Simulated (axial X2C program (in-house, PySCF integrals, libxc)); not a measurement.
# CnC⁺: bond curves with and without spin–orbit coupling

What are the state, bond length, wavenumber and bond energy of CnC⁺, and what does spin–orbit coupling change?

Method: all-electron X2C, Cn dyall-cv3z, C dyall-v3z; program: an in-house X2C program for linear molecules on PySCF integrals.

All values are calculated.

**1. The job**

task.json

```json
{"zs": [112, 6], "q": 1, "bas": ["dyall-cv3z", "dyall-v3z"], "levels": ["PBE0", "HF", "B3LYP"], "cc": true, "r0": 2.04, "thr": -2.0, "nmax": 90, "npts": 10, "nst": 2, "ntry": 6}
```

Keys: zs atomic numbers; q charge; bas basis sets; levels methods (HF also brings MP2); cc coupled cluster on or off; r0 starting distance in Å; thr threshold in hartree for freezing inner shells (an s shell follows its p shell); nmax most natural virtual spinors; npts points asked for on the curve; nst determinants followed; ntry starts of the search.

Launch:

```sh
$ python so2c_b.py task.json out
```

Spin-free means the one-electron spin-free X2C Hamiltonian; two-component (2c) means X2C with spin–orbit coupling and atomic mean-field two-electron Coulomb and Gaunt terms. Basis: Cn dyall-cv3z contracted to [14s16p12d8f4g], C dyall-v3z contracted to [7s6p2d1f]; Gaussian nuclei, density fitting. Masses: Cn 285.000 u, C 12.000 u.

Notation: σ, π±, δ± give the projection m of an orbital's angular momentum (0, ±1, ±2), α and β its spin, Λ and M_S the sums; ω is the projection of a spinor's total angular momentum and Ω the sum. Logs are in hartree.

The results follow Hamiltonian by Hamiltonian and level by level.

**2. Search for the lowest determinant**

PBE0 moves the distance from 2.040 Å to 1.889 Å and compares determinants there.

Spin-free determinants:

```csv
ΔE (eV),state,open shells
0.00,"M_S = 1/2, Λ = 1",beyond closed shells: π+α
1.94,"M_S = 1/2, Λ = 0",beyond closed shells: σα
2.19,"M_S = 3/2, Λ = 0","beyond closed shells: σα, π+α, π-α"
3.91,"M_S = 1/2, Λ = 0","beyond closed shells: σβ, π+α, π-α"
4.10,"M_S = 3/2, Λ = 1","beyond closed shells: 2 × σα, π+α"
4.44,"M_S = 1/2, Λ = 2","beyond closed shells: σα, π+α, π+β"
4.44,"M_S = 1/2, Λ = 0","beyond closed shells: σα, π+β, π-α"
```

Two-component determinants:

| ΔE (eV) | state | open shells |
| --- | --- | --- |
| 0.00 | Ω = 1/2 | excess of +ω over −ω: ω = 1/2 |
| 0.71 | Ω = 3/2 | excess of +ω over −ω: ω = 3/2 |
| 3.66 | Ω = 5/2 | excess of +ω over −ω: 2 × ω = 1/2, ω = 3/2 |
| 3.91 | Ω = 5/2 | excess of +ω over −ω: ω = 5/2 |
| 3.96 | Ω = 1/2 | excess of +ω over −ω: 2 × ω = -1/2, ω = 3/2 |
| 4.22 | Ω = 7/2 | excess of +ω over −ω: ω = -1/2, ω = 3/2, ω = 5/2 |
| 4.37 | Ω = 3/2 | excess of +ω over −ω: ω = 1/2, ω = -3/2, ω = 5/2 |

**3. PBE0, spin-free**

State followed: M_S = 1/2, Λ = 1 (beyond closed shells: π+α). The scan is laid around 1.889 Å, a first estimate of the minimum, and this SCF restarts from the orbitals of the search.

Output at 1.889 Å:

```text
spin-free X2C-1e  PBE0
basis functions 256  fitting functions 1186  grid points 5077
iter        total energy     max residual
   1     -47064.120623956     1.27e-05
   2     -47064.120623963     1.24e-05
   3     -47064.120623966     8.10e-06
   4     -47064.120623968     6.15e-06
   5     -47064.120623970     2.31e-06
   6     -47064.120623970     7.78e-07
converged
one-electron -63592.05796221  Coulomb 17062.41129658  exact exchange -176.92129763  xc functional -545.80416190  nuclear repulsion 188.25150118
```

Along the bond, energies from the lowest point:

```csv
R (Å),E (eV),μ (D),HOMO (eV),LUMO (eV),iterations
1.643,1.7077,-0.31,-13.65,-11.02,13
1.719,0.8783,0.00,-13.86,-11.14,13
1.776,0.4802,0.26,-14.02,-11.23,13
1.832,0.2240,0.55,-14.18,-11.32,12
1.889,0.0743,0.85,-14.33,-11.41,6
1.955,0.0000,1.23,-14.50,-11.52,11
2.021,0.0033,1.62,-14.67,-11.63,13
2.106,0.0845,2.14,-14.87,-11.76,13
2.210,0.2555,2.79,-15.12,-11.93,13
2.361,0.5694,3.75,-15.44,-12.17,13
```

Dipoles are positive if C is the positive end and refer to the centre of mass.

Outer orbitals at the reference distance:

```csv
symmetry,occupied,ε (eV),atomic character
σα,yes,-27.18,"45% C s, 25% Cn d, 13% Cn s"
σβ,yes,-26.09,"39% C s, 29% Cn d, 15% Cn s"
π+α,yes,-20.35,"83% Cn d, 14% C p"
π-α,yes,-19.97,"87% Cn d, 10% C p, 2% C d"
π+β,yes,-19.82,"90% Cn d, 7% C p, 2% C d"
π-β,yes,-19.82,"90% Cn d, 7% C p, 2% C d"
σα,yes,-19.08,"62% Cn d, 16% Cn s, 12% C s"
σβ,yes,-18.88,"57% Cn d, 29% Cn s, 9% C s"
δ+α,yes,-18.78,100% Cn d
δ-α,yes,-18.76,100% Cn d
δ-β,yes,-18.73,100% Cn d
δ+β,yes,-18.73,100% Cn d
σα,yes,-17.82,"40% Cn s, 32% C p, 15% C s"
σβ,yes,-17.18,"32% C p, 26% Cn s, 24% C s"
π+α,yes,-14.33,"70% C p, 16% Cn d, 7% Cn p"
π-α,no,-11.41,"70% C p, 12% Cn d, 11% Cn p"
π+β,no,-10.07,"68% C p, 17% Cn p, 8% Cn d"
π-β,no,-10.07,"68% C p, 17% Cn p, 8% Cn d"
σα,no,-9.78,"40% C p, 32% Cn p, 13% Cn s"
```

PBE0 fields in the half plane through the axis: z from -2.4 to 4.2 Å across, distance from the axis 0.15 to 2.25 Å upwards; Cn lies at z = 0 and C at z = 1.889 Å; the ELF is damped to zero where the density is low.

log10 density (e/bohr³). Ten even steps from ' ' (-5.63 ) to '@' (2.11 ):
```
  ....::::::::--------::::::::::::::....      
....::::------------------------::::::::....  
..::::----==============------------::::::..  
..::----====++++++++++============------::....
::::--====++++******++++++++++++======--::::..
::----==++++**********++++++++++++++==----::..
::----==++****##%%##**************++====--::::
::--====++**##%%@@%%##******####**++++==--::::
```

ELF. Ten even steps from '0' (0.00 ) to '9' (0.94 ):
```
00000000000000000000000
00000011110000000000000
00001223332100123210000
00012344443212467641000
00012455554324789873000
00012455555446899986200
00012455455467479997300
00012456665472918998400
```

Re = 1.984 Å, ωe = 597 cm⁻¹, ωexe = 4.41 cm⁻¹, Be = 0.372 cm⁻¹, De = 3.17 eV, μ = 1.40 D.

**4. HF, spin-free**

The SCF at the reference distance of 1.889 Å:

```text
spin-free X2C-1e  HF
basis functions 256  fitting functions 1186  grid points 5077
iter        total energy     max residual
   1     -47049.080354949     2.30e+00
   2     -47049.134095815     1.67e-02
   3     -47049.136020339     9.38e-03
   4     -47049.136582421     2.89e-03
   5     -47049.136882642     1.93e-03
   6     -47049.136966610     1.41e-03
   7     -47049.136992497     3.97e-04
   8     -47049.136995227     2.16e-04
   9     -47049.136996176     1.10e-04
  10     -47049.136996630     7.16e-05
  11     -47049.136997057     5.98e-05
  12     -47049.136997835     4.78e-05
  13     -47049.136999046     2.34e-05
  14     -47049.136999343     5.98e-06
  15     -47049.136999356     1.78e-06
  16     -47049.136999356     7.52e-07
converged
one-electron -63593.75264084  Coulomb 17064.17659166  exact exchange -707.81245137  xc functional 0.00000000  nuclear repulsion 188.25150118
```

No constants are quoted: too few points lie around the minimum for a second fit to confirm the first.

**5. B3LYP, spin-free**

The SCF at the reference distance of 1.889 Å:

```text
spin-free X2C-1e  B3LYP
basis functions 256  fitting functions 1186  grid points 5077
iter        total energy     max residual
   1     -47064.664776072     3.14e-01
   2     -47064.665770998     6.01e-03
   3     -47064.663226683     1.46e-02
   4     -47064.666273291     2.22e-03
   5     -47064.666315834     7.23e-04
   6     -47064.666324615     1.83e-04
   7     -47064.666325037     5.31e-05
   8     -47064.666325088     1.88e-05
   9     -47064.666325108     5.77e-06
  10     -47064.666325110     1.88e-06
  11     -47064.666325110     7.57e-07
converged
one-electron -63590.81407515  Coulomb 17061.14122674  exact exchange -141.52904572  xc functional -581.71593217  nuclear repulsion 188.25150118
```

Re = 2.007 Å, ωe = 564 cm⁻¹, ωexe = 4.37 cm⁻¹, Be = 0.3633 cm⁻¹, De = 2.95 eV, μ = 1.58 D.

**6. Correlated methods, spin-free**

Correlated methods: 15 electrons correlated (frozen shells, counted by type: Cn 6 s, 5 p, 3 d, 2 f; C 1 s), 291 virtual spinors in MP2, 90 natural virtuals in coupled cluster.

Output of the correlated part at 1.889 Å:

```text
correlated 15  virtual 291  natural virtual 90  E(MP2) -0.523210048  MP2 remainder -0.035382167
iter   CCSD correlation   residual
   1     -0.446335684   1.83e-01
   2     -0.463627179   7.83e-02
   3     -0.468541533   3.15e-02
   4     -0.468725561   1.16e-02
   5     -0.468850299   4.27e-03
   6     -0.468882722   1.60e-03
   7     -0.468883573   7.47e-04
   8     -0.468887926   2.46e-04
   9     -0.468887596   1.11e-04
  10     -0.468888202   5.04e-05
  11     -0.468887203   2.41e-05
  12     -0.468887483   1.01e-05
  13     -0.468887321   4.80e-06
  14     -0.468887348   1.86e-06
  15     -0.468887368   7.42e-07
(T) -0.021406207  T1 0.0311  D1 0.0584  max T2 0.098
```

T1 in the output is the amplitude norm over the root of the electron number; divide by √2 for the Lee–Taylor value.

MP2: No constants are quoted: the points don't follow one smooth fit.

CCSD: Re = 2.009 Å, ωe = 592 cm⁻¹, Be = 0.3627 cm⁻¹, De = 2.51 eV. T1 at Re = 0.025 (Lee–Taylor, the printed value over √2).

CCSD(T): Re = 2.002 Å, ωe = 612 cm⁻¹, Be = 0.3654 cm⁻¹, De = 2.62 eV. T1 at Re = 0.024 (Lee–Taylor, the printed value over √2).

**7. A higher determinant, spin-free**

State: M_S = 1/2, Λ = 0 (beyond closed shells: σα).

Output at the reference distance:

```text
spin-free X2C-1e  PBE0
basis functions 256  fitting functions 1186  grid points 5077
iter        total energy     max residual
   1     -47064.049306717     6.05e-05
   2     -47064.049306646     1.05e-04
   3     -47064.049306758     1.54e-05
   4     -47064.049306761     8.58e-06
   5     -47064.049306764     6.73e-06
   6     -47064.049306764     7.96e-07
converged
one-electron -63590.73416542  Coulomb 17061.12270299  exact exchange -176.91131057  xc functional -545.77803496  nuclear repulsion 188.25150118
```

```csv
R (Å),E above the lowest PBE0 point (eV)
1.719,3.080
1.776,2.589
1.832,2.246
1.889,2.015
1.955,1.848
2.021,1.759
2.106,1.721
2.210,1.744
2.361,1.844
```

No constants are quoted: too few points lie around the minimum for a second fit to confirm the first.

**8. The spin-free curves together**

Energy (eV) of the followed determinant, spin-free, from each level's lowest point:

```csv
R (Å),PBE0,HF,MP2,CCSD,CCSD(T),B3LYP
1.643,1.708,2.286,1.613,n/a,n/a,1.841
1.719,0.878,1.346,0.817,n/a,n/a,0.983
1.776,0.480,0.864,0.438,n/a,n/a,0.563
1.832,0.224,0.525,0.197,0.309,0.294,0.286
1.889,0.074,0.293,0.058,0.130,0.118,0.116
1.955,0.000,0.126,0.000,0.023,0.016,0.019
2.021,0.003,0.037,0.063,0.000,0.000,0.000
2.106,0.085,0.000,0.254,0.058,0.069,0.054
2.210,0.255,0.033,0.520,0.203,0.229,0.194
2.361,0.569,0.174,0.895,n/a,n/a,0.468
```

**9. PBE0, 2c**

State followed: Ω = 1/2 (excess of +ω over −ω: ω = 1/2). The scan is laid around 1.889 Å, a first estimate of the minimum, and this SCF restarts from the orbitals of the search.

The SCF at the reference distance of 1.889 Å:

```text
two-component X2C + atomic mean field  PBE0
basis functions 256  fitting functions 1186  grid points 5077
iter        total energy     max residual
   1     -47294.993367181     1.60e-05
   2     -47294.993367185     2.12e-05
   3     -47294.993367187     1.09e-05
   4     -47294.993367189     2.94e-06
converged
one-electron -63789.36073151  Coulomb 17095.44470362  exact exchange -177.72770188  xc functional -549.21973921  nuclear repulsion 188.25150118  atomic mean-field constant -62.38139940
```

Along the bond, energies from the lowest point:

```csv
R (Å),E (eV),μ (D),HOMO (eV),LUMO (eV),iterations
1.643,0.9463,0.43,-14.75,-11.86,13
1.719,0.3616,0.65,-14.76,-11.77,13
1.776,0.1294,0.83,-14.77,-11.69,13
1.832,0.0209,1.02,-14.79,-11.60,13
1.889,0.0000,1.23,-14.82,-11.51,4
1.955,0.0516,1.50,-14.87,-11.45,13
2.021,0.1565,1.78,-14.93,-11.55,14
2.106,0.3371,2.19,-15.04,-11.68,13
2.210,0.5922,2.73,-15.18,-11.83,14
2.361,0.9788,3.59,-15.40,-12.05,15
```

Dipoles are positive if C is the positive end and refer to the centre of mass.

Outer spinors at the reference distance:

```
   ω  occupied  ε (eV)             atomic character     λ mixture
-1/2       yes  -27.41  44% C s, 26% Cn d, 12% Cn s   99% σ, 1% π
 1/2       yes  -26.61  37% C s, 32% Cn d, 13% Cn s   97% σ, 3% π
 1/2       yes  -21.61     78% Cn d, 7% C p, 7% C s  77% π, 23% σ
-1/2       yes  -21.45    82% Cn d, 6% C s, 5% Cn s  72% π, 28% σ
 3/2       yes  -21.27                     97% Cn d  66% δ, 34% π
-3/2       yes  -21.23             96% Cn d, 3% C p  64% δ, 36% π
-3/2       yes  -18.66            87% Cn d, 11% C p  64% π, 36% δ
 3/2       yes  -18.56             90% Cn d, 8% C p  67% π, 33% δ
-1/2       yes  -18.53   68% Cn d, 13% Cn s, 9% C p  73% σ, 27% π
 1/2       yes  -18.53   60% Cn d, 25% Cn s, 9% C p  80% σ, 20% π
-1/2       yes  -17.93   38% Cn s, 33% C p, 16% C s        100% σ
-5/2       yes  -17.66                    100% Cn d        100% δ
 5/2       yes  -17.63                    100% Cn d        100% δ
 1/2       yes  -17.58   35% C p, 25% Cn s, 22% C s   98% σ, 2% π
 1/2       yes  -14.82  62% C p, 19% Cn p, 11% Cn d  88% π, 12% σ
-1/2        no  -11.51   47% C p, 39% Cn p, 6% Cn d  65% π, 35% σ
-3/2        no  -11.34   68% C p, 16% Cn d, 8% Cn p   99% π, 1% δ
 3/2        no  -10.20  70% C p, 11% Cn d, 11% Cn p        100% π
 1/2        no  -10.16  40% C p, 33% Cn p, 13% Cn d  72% σ, 28% π
```

PBE0 fields in the half plane through the axis: z from -2.4 to 4.2 Å across, distance from the axis 0.15 to 2.25 Å upwards; Cn lies at z = 0 and C at z = 1.889 Å; the ELF is damped to zero where the density is low.

log10 density (e/bohr³). Ten even steps from '0' (-5.67 ) to '9' (2.11 ):
```
01122233333222222211000
11223333333333332221110
12233444444443333322210
12334455555444444333211
22344556665555554443221
23345566666555555543321
23445667876666666544322
23445678987666776554322
```

ELF. Ten even steps from '0' (0.00 ) to '9' (0.96 ):
```
00000000000000000000000
00000011111000000000000
00001223332100122200000
00012344443212356641000
00012455554334688874000
00013455555446899997200
00012454445467479998400
00012456664472919998500
```

Re = 1.877 Å, ωe = 695 cm⁻¹, ωexe = 6.43 cm⁻¹, Be = 0.4156 cm⁻¹, De = 3.79 eV, μ = 1.19 D.

**10. HF, 2c**

The SCF at the reference distance of 1.889 Å:

```text
two-component X2C + atomic mean field  HF
basis functions 256  fitting functions 1186  grid points 5077
iter        total energy     max residual
   1     -47278.956733628     2.35e+00
   2     -47279.013048932     2.20e-02
   3     -47279.015734543     1.22e-02
   4     -47279.016789580     5.36e-03
   5     -47279.017488937     3.00e-03
   6     -47279.017851832     2.17e-03
   7     -47279.018138338     1.59e-03
   8     -47279.018319374     1.46e-03
   9     -47279.018483362     1.29e-03
  10     -47279.018777952     1.08e-03
  11     -47279.019222619     8.99e-04
  12     -47279.019611784     6.27e-04
  13     -47279.019786922     3.96e-04
  14     -47279.019774032     3.62e-04
  15     -47279.019827173     2.00e-04
  16     -47279.019826766     1.79e-04
  17     -47279.019836030     6.04e-05
  18     -47279.019836461     4.39e-05
  19     -47279.019836689     3.39e-05
  20     -47279.019836803     2.06e-05
  21     -47279.019836862     1.05e-05
  22     -47279.019836879     4.72e-06
  23     -47279.019836881     3.87e-06
  24     -47279.019836882     3.64e-06
  25     -47279.019836882     1.64e-06
converged
one-electron -63790.90917821  Coulomb 17097.05059863  exact exchange -711.03135909  xc functional 0.00000000  nuclear repulsion 188.25150118  atomic mean-field constant -62.38139940
```

Re = 1.969 Å, ωe = 444 cm⁻¹, Be = 0.3774 cm⁻¹, De = 1.61 eV, μ = 1.88 D.

**11. B3LYP, 2c**

The SCF at the reference distance of 1.889 Å:

```text
two-component X2C + atomic mean field  B3LYP
basis functions 256  fitting functions 1186  grid points 5077
iter        total energy     max residual
   1     -47295.666537336     3.03e-01
   2     -47295.667320308     8.07e-03
   3     -47295.661585299     2.28e-02
   4     -47295.668017247     2.77e-03
   5     -47295.668084834     6.99e-04
   6     -47295.668091352     2.39e-04
   7     -47295.668092037     9.38e-05
   8     -47295.668092166     2.35e-05
   9     -47295.668092226     7.27e-06
  10     -47295.668092229     1.49e-06
  11     -47295.668092229     1.04e-06
converged
one-electron -63788.14066858  Coulomb 17094.20127562  exact exchange -142.17466192  xc functional -585.42413913  nuclear repulsion 188.25150118  atomic mean-field constant -62.38139940
```

Re = 1.896 Å, ωe = 660 cm⁻¹, ωexe = 6.58 cm⁻¹, Be = 0.4072 cm⁻¹, De = 3.55 eV, μ = 1.30 D.

**12. MP2 and beyond, 2c**

Correlated methods: 15 electrons correlated (frozen shells, counted by type: Cn 6 s, 5 p, 3 d, 2 f; C 1 s), 291 virtual spinors in MP2, 90 natural virtuals in coupled cluster.

Output of the correlated part at 1.889 Å:

```text
correlated 15  virtual 291  natural virtual 90  E(MP2) -0.519561740  MP2 remainder -0.035274835
iter   CCSD correlation   residual
   1     -0.443733942   1.98e-01
   2     -0.462365292   9.60e-02
   3     -0.470134548   4.69e-02
   4     -0.471491912   2.35e-02
   5     -0.472475895   1.23e-02
   6     -0.472769375   5.02e-03
   7     -0.472848319   2.36e-03
   8     -0.472868909   8.95e-04
   9     -0.472853553   4.60e-04
  10     -0.472859805   2.24e-04
  11     -0.472853439   1.47e-04
  12     -0.472855347   9.41e-05
  13     -0.472854552   5.86e-05
  14     -0.472854885   3.05e-05
  15     -0.472855462   1.39e-05
  16     -0.472855664   7.31e-06
  17     -0.472855719   4.26e-06
  18     -0.472855792   2.63e-06
  19     -0.472855738   1.49e-06
  20     -0.472855751   7.96e-07
(T) -0.023026367  T1 0.0579  D1 0.1584  max T2 0.068
```

MP2: Re = 1.835 Å, ωe = 754 cm⁻¹, Be = 0.4346 cm⁻¹, De = 2.99 eV.

CCSD: Re = 1.898 Å, ωe = 640 cm⁻¹, ωexe = 5.56 cm⁻¹, Be = 0.4064 cm⁻¹, De = 2.94 eV. T1 at Re = 0.041 (Lee–Taylor, the printed value over √2).

CCSD(T): Re = 1.891 Å, ωe = 672 cm⁻¹, ωexe = 5.68 cm⁻¹, Be = 0.4094 cm⁻¹, De = 3.09 eV. T1 at Re = 0.041 (Lee–Taylor, the printed value over √2).

**13. A higher determinant, 2c**

State: Ω = 3/2 (excess of +ω over −ω: ω = 3/2).

Output at the reference distance:

```text
two-component X2C + atomic mean field  PBE0
basis functions 256  fitting functions 1186  grid points 5077
iter        total energy     max residual
   1     -47294.967355908     9.99e-06
   2     -47294.967355917     8.88e-06
   3     -47294.967355920     6.44e-06
   4     -47294.967355922     4.99e-06
   5     -47294.967355923     3.17e-06
converged
one-electron -63790.20745893  Coulomb 17096.34925585  exact exchange -177.73800980  xc functional -549.24124482  nuclear repulsion 188.25150118  atomic mean-field constant -62.38139940
```

```csv
R (Å),E above the lowest PBE0 point (eV)
1.719,1.547
1.776,1.137
1.832,0.869
1.889,0.708
1.955,0.621
2.021,0.612
2.106,0.678
2.210,0.833
2.361,1.128
```

Re = 1.997 Å, ωe = 580 cm⁻¹, ωexe = 4.27 cm⁻¹, Be = 0.3673 cm⁻¹, μ = 1.49 D. Te = 0.61 eV. As a difference of two determinants it need not be a gap between pure terms.

**14. The 2c curves together**

Energy (eV) of the followed determinant, 2c, from each level's lowest point:

```csv
R (Å),PBE0,HF,MP2,CCSD,CCSD(T),B3LYP
1.643,0.946,1.145,0.718,n/a,n/a,1.053
1.719,0.362,0.530,0.217,0.419,0.416,0.432
1.776,0.129,0.265,0.049,0.170,0.163,0.175
1.832,0.021,0.111,0.000,0.042,0.037,0.043
1.889,0.000,0.032,0.031,0.000,0.000,0.000
1.955,0.052,0.000,0.133,0.024,0.034,0.028
2.021,0.156,0.009,0.283,0.102,0.124,0.110
2.106,0.337,0.059,0.514,0.249,0.290,0.264
2.210,0.592,0.160,0.816,n/a,n/a,0.488
2.361,0.979,0.353,1.243,n/a,n/a,0.834
```

Time for the job: 6.9 min (1 thread of Arm Neoverse V1, shared host); peak memory 1.1 GiB.

**15. Results**

Lowest determinant that the search found at its distance, spin-free: M_S = 1/2, Λ = 1 (beyond closed shells: π+α).

Lowest determinant that the search found at its distance, 2c: Ω = 1/2 (excess of +ω over −ω: ω = 1/2).

```csv
Hamiltonian,level,Re (Å),ωe (cm⁻¹),De (eV),μ (D)
spin-free,PBE0,1.984,597,3.17,1.40
spin-free,CCSD,2.009,592,2.51,n/a
spin-free,CCSD(T),2.002,612,2.62,n/a
spin-free,B3LYP,2.007,564,2.95,1.58
2c,PBE0,1.877,695,3.79,1.19
2c,HF,1.969,444,1.61,1.88
2c,MP2,1.835,754,2.99,n/a
2c,CCSD,1.898,640,2.94,n/a
2c,CCSD(T),1.891,672,3.09,n/a
2c,B3LYP,1.896,660,3.55,1.30
```

Dipoles are positive if C is the positive end and refer to the centre of mass. No constants: spin-free HF (too few points lie around the minimum for a second fit to confirm the first); spin-free MP2 (the points don't follow one smooth fit).

Time per point (s) on 1 thread of Arm Neoverse V1, shared host (2c runs; CCSD comes with the CCSD(T) run); the times are rough: PBE0 2, HF 2.8, MP2 3.4, CCSD(T) 15, B3LYP 2.1.

What this shows: At CCSD(T), going from spin-free to two-component changes Re by -111 mÅ, ωe by +9.7 %; at least one of these shifts is too large to ignore. De moves by +0.48 eV; both De rest on single-determinant atoms, which can miss part of an open shell's spin–orbit lowering. 

De refers to Cn + C+; at HF, two-component, to Cn+ + C, each in the lowest determinant found, which need not be this curve's own limit. Each curve is one determinant whose occupation by symmetry is held fixed; it was picked as the lowest of a PBE0 search that is not exhaustive. Dissociation energies refer to the lowest single-determinant-based atoms at the same level and basis. Density functionals use the spin component along the axis (collinear). CCSD and (T) use frozen natural virtuals with an MP2 correction for the truncation. The spin-free determinant is spin-contaminated at some levels, which hurts MP2 most. T1 at Re is 0.041 (Lee–Taylor), above the customary mark of 0.02.

Timing: 13 timed runs behind this (inputs of 2 atoms) needed 10 s to 1.7 min of wall time each (median 20 s), on one thread of Arm Neoverse V1. The machines were shared with other jobs.
